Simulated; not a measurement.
# ScGe: a trial structure relaxed, part 2 of 2

Where does ScGe go from the start given, nickel arsenide type (P6_3/mmc, No. 194)?

DFT PBE, scalar-relativistic, plane waves, PAW. The steps go on from the part before.

**4. Relaxing cell and atoms**

The input, input.yaml:

```yaml
crystal:
  lattice:
    - [3.5794913885, 0.0, 0.0]
    - [-1.7897456942, 3.099930475, 0.0]
    - [0.0, 0.0, 7.6125648483]
  atoms:
    - { symbol: Sc, position: [0.0, 0.0, 0.0] }
    - { symbol: Sc, position: [0.0, 0.0, 0.5] }
    - { symbol: Ge, position: [0.3333333333, 0.6666666667, 0.25] }
    - { symbol: Ge, position: [0.6666666667, 0.3333333333, 0.75] }
basis:
  ecutwfc: 420
kpoints:
  mp_grid: { grid: [12, 12, 6] }
hamiltonian:
  xc: pbe
scf:
  occupations: { method: gaussian, width: 0.1 }
output:
  forces: true
  stress: true
  eigenvalues: true
relax:
  adjacent_minimum: "off"
  f_tol: 0.01
  max_steps: 80
  cell: { stress_tol: 0.05 }
```

On the command line:

```bash
> dft run input.yaml --threads 1 --pin off --max-ram 2560MiB --backend cpu --events-out ev --progress --plain --runs-dir out
```

Log, shortened:

```text
Warning: RAYON_NUM_THREADS=1 ignored (pool sized by the plan → 1); use --threads N
[...]
Pseudopotentials: kind: paw
Pseudopotential: Sc, paw, valence charge 11, recommended cutoff 420 eV (normal), Sc.paw
Pseudopotential: Ge, paw, valence charge 14, recommended cutoff 420 eV (normal), Ge.paw
Functional definition: PBE
[...]
Crystal: 4 atoms, lattice volume = 84.470 Å³
Basis set: ecut = 420 eV, 1603 PW (Γ), exchange–correlation on 48×48×108 points (8 copies of the dense FFT grid, shifted against one another)
Bands: 30, of which v1, the nominal top of the filled ones, is band 25 counted from 1 (24 counted from 0)
Symmetry: 24 space group operations
Space group: P63/mmc (ITA 194), of the structure as read, at distance tolerance 4.4e-5 Å
k-points: 76 of 864
[...]
SCF iter   1: F=—  HF=-12863.806854 eV  |F-HF|=—  |Δ(HF+E_count)|=         —  Δρ=2.41e-3  dr2=5.34e-3  ethr=1.77e-3  ⟨swp⟩=4.9  Hψ=8659  notcnv=0
[...]
       -0.000560      -0.000000       0.000000
       -0.000000      -0.000560      -0.000000
        0.000000      -0.000000      -0.000151
  P = ⅓ Tr σ = -0.0004 GPa (-0.004 kbar)
--- Band table (eV; the first three rows and the last of 76) ---
[...]
--- Relaxed structure (3 steps of the walk, 3 accepted, 1 SCFs on fresh bases) ---
  F+E_penalty+E_count = -12863.80595344 eV   max|allowed force component| = 5.782e-17 eV/Å   (the final SCF, on the basis selected at the relaxed cell)
  cell:  # Å, volume = 84.2489 Å³
    - [3.5705048170534406, -2.879497422005511e-11, 5.44958422662888e-32]
    - [-1.785252408501783, 3.092147875917387, -6.013726542004522e-21]
    - [-3.20223592105965e-33, -1.4768035492872825e-20, 7.630878629802315]
  atoms:
    - { symbol: Sc, position: [-1.18911904944644e-35, 5.047913469048328e-35, 1.0541398676433636e-36] }
    - { symbol: Sc, position: [-3.009265538105056e-35, 3.197344634236622e-35, 0.5000000000000001] }
    - { symbol: Ge, position: [0.33333333333333337, 0.6666666666666669, 0.25000000000000006] }
    - { symbol: Ge, position: [0.6666666666666667, 0.33333333333333337, 0.7500000000000001] }
```

It took 20 s on 1 thread of Intel Xeon 6975P-C (Granite Rapids), shared host; peak memory 0.52 GiB.

The steps of the relaxation:

```csv
step,energy from step 1 (eV/cell),largest force component (eV/Å),pressure (GPa),volume (Å³)
1,0.0000,0.0000,-0.10,84.47
2,-0.0002,0.0000,0.11,84.13
3,-0.0003,0.0000,0.00,84.25
4,-0.0002,0.0000,0.00,84.25
```

Step 1 is the start. Step 4 repeats the geometry before it on a plane-wave basis chosen anew for that cell, so its energy need not be comparable with the rows above.

|  | before | after | change |
| --- | --- | --- | --- |
| a (Å) | 3.579 | 3.571 | -0.3 % |
| b (Å) | 3.579 | 3.571 | -0.3 % |
| c (Å) | 7.613 | 7.631 | +0.2 % |
| volume (Å³/atom) | 21.12 | 21.06 | -0.3 % |
| shortest distance (Å) | 2.809 | 2.809 | 0.0 % |
| space group (0.01 Å) | P6_3/mmc | P6_3/mmc | same |

Forces and stress were held to the start's 24 operations: a distortion of lower symmetry was not tested.

**5. Second relaxation, mesh chosen anew**

input.yaml, as its differences from that of step 4:

```diff
@@ -2,5 +2,5 @@
   lattice:
-    - [3.5794913885, 0.0, 0.0]
-    - [-1.7897456942, 3.099930475, 0.0]
-    - [0.0, 0.0, 7.6125648483]
+    - [3.5705048171, 0.0, 0.0]
+    - [-1.7852524085, 3.0921478759, 0.0]
+    - [0.0, 0.0, 7.6308786298]
   atoms:
@@ -13,3 +13,3 @@
 kpoints:
-  mp_grid: { grid: [12, 12, 6] }
+  mp_grid: { grid: [18, 18, 6] }
 hamiltonian:
```

On the command line:

```bash
> dft run input.yaml --threads 1 --pin off --max-ram 2560MiB --backend cpu --events-out ev --progress --plain --runs-dir out
```

Log, shortened:

```text
Warning: RAYON_NUM_THREADS=1 ignored (pool sized by the plan → 1); use --threads N
[...]
[... 4 set-up lines as earlier in the session ...]
[...]
Crystal: 4 atoms, lattice volume = 84.249 Å³
Basis set: ecut = 420 eV, 1615 PW (Γ), exchange–correlation on 48×48×108 points (8 copies of the dense FFT grid, shifted against one another)
Bands: 30, of which v1, the nominal top of the filled ones, is band 25 counted from 1 (24 counted from 0)
[... 2 set-up lines as earlier in the session ...]
k-points: 148 of 1944
[...]
SCF iter   1: F=—  HF=-12863.809488 eV  |F-HF|=—  |Δ(HF+E_count)|=         —  Δρ=2.34e-3  dr2=5.10e-3  ethr=1.77e-3  ⟨swp⟩=4.9  Hψ=16834  notcnv=0
[...]
  atom   3  Ge     0.00000000     0.00000000     0.00000000
  atom   4  Ge     0.00000000    -0.00000000     0.00000000
[...]
--- Stress (GPa, compression-positive) ---
        0.040973       0.000000       0.000000
        0.000000       0.040973       0.000000
        0.000000       0.000000      -0.035592
  P = ⅓ Tr σ = 0.0155 GPa (0.155 kbar)
--- Band table (eV; the first three rows and the last of 148) ---
[...]
--- Relaxed structure (1 steps of the walk, 1 accepted, 1 SCFs on fresh bases) ---
  F+E_penalty+E_count = -12863.80842838 eV   max|allowed force component| = 5.551e-17 eV/Å   (the final SCF, on the basis selected at the relaxed cell)
  cell:  # Å, volume = 84.2489 Å³
    - [3.5705048170749945, -2.8867290556934227e-11, 0.0]
    - [-1.7852524085124972, 3.0921478759360888, 0.0]
    - [0.0, 0.0, 7.6308786298]
  atoms:
    - { symbol: Sc, position: [0.0, 0.0, 0.0] }
    - { symbol: Sc, position: [0.0, 0.0, 0.4999999999999999] }
    - { symbol: Ge, position: [0.3333333333333333, 0.6666666666666667, 0.24999999999999994] }
    - { symbol: Ge, position: [0.6666666666666666, 0.3333333333333333, 0.7499999999999998] }
```

Run time: 20 s. Hardware: 1 thread of Intel Xeon 6975P-C (Granite Rapids), shared host; peak memory 0.63 GiB.

Step by step:

```
step  energy from step 1 (eV/cell)  largest force component (eV/Å)  pressure (GPa)  volume (Å³)
   1                        0.0000                          0.0000            0.02        84.25
   2                        0.0000                          0.0000            0.02        84.25
```

Step 1 is the start. Step 2 repeats the geometry before it on a plane-wave basis chosen anew for that cell, so its energy need not be comparable with the rows above.

|  | before | after | change |
| --- | --- | --- | --- |
| a (Å) | 3.571 | 3.571 | 0.0 % |
| b (Å) | 3.571 | 3.571 | 0.0 % |
| c (Å) | 7.631 | 7.631 | 0.0 % |
| volume (Å³/atom) | 21.06 | 21.06 | 0.0 % |
| shortest distance (Å) | 2.809 | 2.809 | 0.0 % |
| space group (0.01 Å) | P6_3/mmc | P6_3/mmc | same |

The run keeps the 24 symmetry operations of the start, so it could not have lowered the symmetry.

**6. Results**

This closing draws on all 2 parts. Changes of volume or cell count from the first structure of part 1.

Formation energies count from the elements, computed with the same settings in runs not shown here.

```
                          quantity                                                                       value
                              cell  a = 3.571 Å, b = 3.571 Å, c = 7.631 Å, α = 90.00°, β = 90.00°, γ = 120.00°
                       space group                                                          P6_3/mmc (No. 194)
                            volume                                                               21.06 Å³/atom
                   gap on the mesh                                                                none (metal)
formation energy from the elements                                                              -0.554 eV/atom
```

What this shows: The space group stayed P6_3/mmc, and from the first guess the volume went from 18.37 to 21.06 Å³/atom. With -0.55 eV/atom it lies under the elements, which doesn't yet make it stable against other compounds of them.
